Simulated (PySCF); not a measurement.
# doublet [BHOF2]+: levels of theory compared

We compute a comparison of 3 runs (U-r2SCAN/def2-SVPD, UBLYP/def2-SVPD, UTPSS/def2-SVPD) of doublet [BHOF2]+. 

The calculation is run with PySCF 2.14.0.

1 further run of the same task is left out (set aside as unsound or not needed).

### Step 1. Starting point

The species is [BHOF2]+ (5 atoms), meant as a doublet with charge +1. SMILES of the parent species: `OB(F)F`. The coordinates come from a PBE0-D4/def2-TZVP relaxation. That shape belongs to the parent species and isn't relaxed for this state.

Bond lengths: O1–B2 1.345 Å, B2–F3 1.317 Å, B2–F4 1.327 Å, O1–H5 0.960 Å. Angles: O1–B2–F3 119.5°, O1–B2–F4 122.2°, F3–B2–F4 118.3°, B2–O1–H5 113.5°.

### Step 2. The energy at U-r2SCAN/def2-SVPD (run 1)

Input file start.xyz:

```xyz
5

O      0.038630     1.000750     0.174310
B      0.105760    -0.342460     0.137210
F      0.731030    -0.986880     1.100700
F     -0.439530    -1.051930    -0.843330
H     -0.435890     1.380520    -0.568880
```

Input file job.py:

```python
from pyscf import gto, dft

mol = gto.M(
    atom='start.xyz',
    charge=1,
    basis='def2-svpd',
    max_memory=1860,
    verbose=3,
    spin=1,
)

mf = dft.UKS(mol, xc='r2scan')
mf.conv_tol = 1e-10
mf.grids.level = 5
mf.kernel()
if not mf.converged:
    mf = mf.newton().run(mf.mo_coeff, mf.mo_occ)

energy = mf.e_tot
print('E(%s) = %.9f' % ('R2SCAN', energy))
```

Command:

```bash
$ OMP_NUM_THREADS=1 python job.py
```

Log:

```text
converged SCF energy = -299.689952363533  <S^2> = 0.75704219  2S+1 = 2.0070298
E(R2SCAN) = -299.689952364
```

It took 83 s on 1 thread of Arm Neoverse V2, shared host; peak memory 0.54 GiB.

### Step 3. The energy at UBLYP/def2-SVPD (run 2)

Input file input.py:

```python
from pyscf import gto, dft

mol = gto.M(
    atom='''
O      0.073000     1.891143     0.329398
B      0.199857    -0.647156     0.259289
F      1.381446    -1.864933     2.080022
F     -0.830591    -1.987860    -1.593663
H     -0.823713     2.608805    -1.075027
''',
    verbose=3,
    max_memory=1860,
    spin=1,
    unit='bohr',
    basis='def2-svpd',
    charge=1,
)

myscf = dft.UKS(mol, xc='blyp')
myscf.grids.level = 5
myscf.conv_tol = 1e-10
myscf.kernel()
if not myscf.converged:
    myscf = myscf.newton().run(myscf.mo_coeff, myscf.mo_occ)

etot = myscf.e_tot
print('Final energy', etot)
```

Command:

```bash
$ OMP_NUM_THREADS=1 python input.py
```

Log:

```text
WARN: HOMO -0.431286570427138 >= LUMO -0.43128657042714

SCF not converged.
SCF energy = -299.665183448364 after 50 cycles  <S^2> = 0.75752907  2S+1 = 2.007515
converged SCF energy = -299.806592836086  <S^2> = 0.75345636  2S+1 = 2.0034534
Final energy -299.80659283608634
```

It took 3.6 min on 1 thread of Arm Neoverse V2, shared host; peak memory 0.7 GiB.

### Step 4. A single-point energy at UTPSS/def2-SVPD (run 3)

Input file calc.py:

```python
from pyscf import gto, dft

mol = gto.M(
    atom='''
O      0.073000     1.891143     0.329398
B      0.199857    -0.647156     0.259289
F      1.381446    -1.864933     2.080022
F     -0.830591    -1.987860    -1.593663
H     -0.823713     2.608805    -1.075027
''',
    charge=1,
    verbose=3,
    basis='def2-svpd',
    max_memory=1860,
    unit='bohr',
    spin=1,
)

myscf = dft.UKS(mol, xc='tpss')
myscf.conv_tol = 1e-10
myscf.grids.level = 5
myscf.kernel()
if not myscf.converged:
    myscf = myscf.newton().run(myscf.mo_coeff, myscf.mo_occ)

etot = myscf.e_tot
print(f'total energy: {etot:.8f} hartree')
```

Command:

```bash
$ OMP_NUM_THREADS=1 python calc.py
```

Log:

```text
WARN: HOMO -0.439875440090196 >= LUMO -0.439875440090197

WARN: HOMO -0.649469376802823 >= LUMO -0.649406281729986

WARN: HOMO -0.646173479177107 >= LUMO -0.645453480942321

WARN: HOMO -0.648447663580601 >= LUMO -0.648171873206672

SCF not converged.
SCF energy = -299.858116656616 after 50 cycles  <S^2> = 0.75479288  2S+1 = 2.0047872
converged SCF energy = -299.858116658548  <S^2> = 0.75479236  2S+1 = 2.0047866
total energy: -299.85811666 hartree
```

Run time: 2.8 min. Hardware: 1 thread of Arm Neoverse V2, shared host; peak memory 0.84 GiB.

### Step 5. The series

| run | level | energy (Eh) | HOMO energy (eV) | LUMO energy (eV) | ⟨S²⟩ | wall time |
| --- | --- | --- | --- | --- | --- | --- |
| 1 | U-r2SCAN/def2-SVPD | -299.689952 | -17.83 | -17.64 | 0.757 | 83 s |
| 2 | UBLYP/def2-SVPD | -299.806593 | -17.69 | -17.59 | 0.753 | 3.6 min |
| 3 | UTPSS/def2-SVPD | -299.858117 | -17.78 | -17.55 | 0.755 | 2.8 min |

### Step 6. Outcome

| quantity | value |
| --- | --- |
| run 3: total energy | -299.85812 Eh |
| run 3: HOMO energy (highest over α and β) | -17.78 eV |
| run 3: LUMO energy (lowest over α and β) | -17.55 eV |
| run 3: ⟨S²⟩ | 0.755 |

What this shows: Totals of different functionals can't be ranked against each other. All runs together took 7.8 min, the longest 3.6 min.
